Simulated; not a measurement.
This script for a search for lower mean-field states of ClK with the program through its Python package holds a mistake.

Script `states.py`:
```python
"""Does a wider search find a lower mean-field state of ClK?"""

import dft as az
import numpy as np

BASIS = "def2-SVP"
FUNCTIONAL = "B3LYP"

geometry_ang = [
    ("Cl", (1.1977, -0.45, 0.5981)),
    ("K", (-1.1682, 0.3898, -0.5941)),
]
system = az.Crystal.molecule()
for symbol, xyz in geometry_ang:
    system = system.atom(symbol, xyz)
symbols = [site.symbol for site in system.cartesian_sites]

start = np.array([site.position_ang for site in system.cartesian_sites])
for factor in [1.0, 1.25, 1.6]:
    xyz = (start - start.mean(axis=0)) * factor
    scaled = az.Crystal.molecule()
    for symbol, place in zip(symbols, xyz):
        scaled = scaled.atom(symbol, place.tolist())
    calc = (
        scaled
        .basis(gaussian=BASIS)
        .functional(FUNCTIONAL)
        .spin("collinear")
    )
    for search in ("off", "standard"):
        try:
            r = calc.scf(lower_state_search=search).run(threads=1, backend="cpu").report
        except az.DftError as error:
            print(f"x{factor} search {search}: {type(error).__name__}")
            continue
        state = r["mean_field"]["state"]
        print(f"all distances x{factor}, search {search:8s} E = {r['free_energy_ev']:.5f} eV  <S^2> = {abs(state['spin_squared']):.3f}  other states met: {len(r['mean_field']['others'])}")
```

Running `python states.py` prints:
```text
Traceback (most recent call last):
  File "states.py", line 26, in <module>
    .basis(gaussian=BASIS)
     ^^^^^
AttributeError: 'Crystal' object has no attribute 'basis'
```

Why does it end like this?

The fault: settings are called on the crystal, without .calculation(). The change:

```diff
--- before
+++ after
@@ -24,3 +24,3 @@
     calc = (
-        scaled
+        scaled.calculation()
         .basis(gaussian=BASIS)
```

The mended script runs so:

Running `python states.py` prints:
```text
all distances x1.0, search off      E = -28844.00932 eV  <S^2> = 0.000  other states met: 0
all distances x1.0, search standard E = -28844.00932 eV  <S^2> = 0.000  other states met: 0
all distances x1.25, search off      E = -28843.22866 eV  <S^2> = 0.000  other states met: 0
all distances x1.25, search standard E = -28843.22866 eV  <S^2> = 0.000  other states met: 0
all distances x1.6, search off      E = -28842.09362 eV  <S^2> = 0.000  other states met: 0
all distances x1.6, search standard E = -28842.09362 eV  <S^2> = 0.000  other states met: 9
```

Notes:
- Total energies depend on the basis set; only differences at equal settings carry meaning.
- The count of other states can hold repeated and symmetry-equivalent ends of the search; scaling all distances is a test, and for more than two atoms no physical path.
- b3lyp holds the VWN-RPA fit, as in Gaussian; the form of ORCA and Turbomole is b3lyp5.
- Run time: 17 s on 1 thread of Arm Neoverse V1, with other jobs on the host, peak memory 0.2 GiB.
